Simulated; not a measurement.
# CaSi3Se4: one candidate of a structure search, part 3 of 3

Aim: relax a trial structure of CaSi3Se4 and see where it ends.

DFT PBE, scalar-relativistic, plane waves, PAW. Earlier steps stand in the parts before.

## 5. Changed: dispersion d3bjatm, mixing.algorithm broyden, mixing.beta 0.05

Input file input.yaml:

```yaml
crystal:
  lattice:
    - [5.6218073226, 0.0, 0.0]
    - [0.0, 5.6218073226, 0.0]
    - [0.0, 0.0, 5.6218073226]
  atoms:
    - { symbol: Ca, position: [0.5, 0.5, 0.5] }
    - { symbol: Si, position: [0.5, 0.0, 0.0] }
    - { symbol: Si, position: [0.0, 0.5, 0.0] }
    - { symbol: Si, position: [0.0, 0.0, 0.5] }
    - { symbol: Se, position: [0.0, 0.5, 0.5] }
    - { symbol: Se, position: [0.5, 0.0, 0.5] }
    - { symbol: Se, position: [0.5, 0.5, 0.0] }
    - { symbol: Se, position: [0.0, 0.0, 0.0] }
basis:
  ecutwfc: 420
kpoints:
  mp_grid: { grid: [8, 8, 8] }
hamiltonian:
  xc: pbe
  dispersion: d3bjatm
scf:
  occupations: { method: gaussian, width: 0.1 }
  mixing: { algorithm: broyden, beta: 0.05 }
output:
  forces: true
  eigenvalues: true
  stress: true
```

Started as:

```bash
dft run input.yaml --threads 1 --pin off --max-ram 2048MiB --backend cpu --events-out ev --progress --plain --runs-dir out
```

The program printed, cut to the lines that bear on the results:

```text
Warning: RAYON_NUM_THREADS=1 ignored (pool sized by the plan → 1); use --threads N
[...]
Pseudopotentials: kind: paw
Pseudopotential: Ca, paw, valence charge 10, recommended cutoff 420 eV (normal), Ca.paw
Pseudopotential: Si, paw, valence charge 4, recommended cutoff 420 eV (normal), Si.paw
Pseudopotential: Se, paw, valence charge 16, recommended cutoff 420 eV (normal), Se.paw
Functional definition: PBE
[...]
Crystal: 8 atoms, lattice volume = 177.676 Å³
Basis set: ecut = 420 eV, 3431 PW (Γ), exchange–correlation on 80×80×80 points (8 copies of the dense FFT grid, shifted against one another)
[...]
WARN: dispersion: an atom stands within reach of a switch of its C6 between two reference coordination numbers of its element: through that C6 alone, e_disp changes by 0.025 eV or more while the distances to its neighbours run over a stretch of 0.05 Å that contains this geometry (sites [...]
  atom   2  Si    -0.00000000     0.00000000     0.00000000
  atom   3  Si    -0.00000000    -0.00000000    -0.00000000
  atom   4  Si     0.00000000     0.00000000     0.00000000
  atom   5  Se     0.00000000    -0.00000000    -0.00000000
  atom   6  Se     0.00000000    -0.00000000    -0.00000000
  atom   7  Se     0.00000000     0.00000000    -0.00000000
  atom   8  Se    -0.00000000     0.00000000     0.00000000
[...]
--- Stress (GPa, compression-positive) ---
       -1.637232       0.000000      -0.000000
       -0.000000      -1.637232       0.000000
       -0.000000       0.000000      -1.637232
  P = ⅓ Tr σ = -1.6372 GPa (-16.372 kbar)
--- Band table (eV; the first three rows and the last of 35) ---
[...]
```

Run time: 25 s. Hardware: 1 thread of Arm Neoverse V2, shared host; peak memory 0.53 GiB.

```
    run     ending                                     energy change  pressure (GPa)  gap (eV)  force (eV/Å)  cycles  time
 step 4  converged                                                 0             0.0      0.00          0.00       -  81 s
variant  converged  -338.0 meV/atom (offset of the dispersion model)            -1.6      0.00          0.00      14  25 s
```

Changing the dispersion term and mixing moves the energy by -338.0 meV/atom, and the pressure goes from 0.0 to -1.6 GPa. The dispersion term adds attraction between atoms and pulls the pressure down.

## 6. Outcome

What follows sums up all 3 parts. Changes of volume or cell count from the first structure of part 1.

```
                              quantity                                                                      value
symmetry at the end (tolerance 0.05 Å)                                                space group Pm-3m (No. 221)
                     conventional cell  a = 5.622 Å, b = 5.622 Å, c = 5.622 Å, α = 90.00°, β = 90.00°, γ = 90.00°
                                volume                                                              22.21 Å³/atom
              energy over the elements                                                              -0.39 eV/atom
                       gap on the mesh                                                               none (metal)
```

**Reading.** The space group Pm-3m (No. 221) is kept, and the volume per atom grows by 18.7 % from the first guess. It lies below the elements, which doesn't yet make it stable: competing phases were not computed in this session. No finished test with a distortion of lower symmetry is shown, so the end may be a saddle point. The final runs have no spin polarisation, so no magnetic state was tried and one may lie lower.
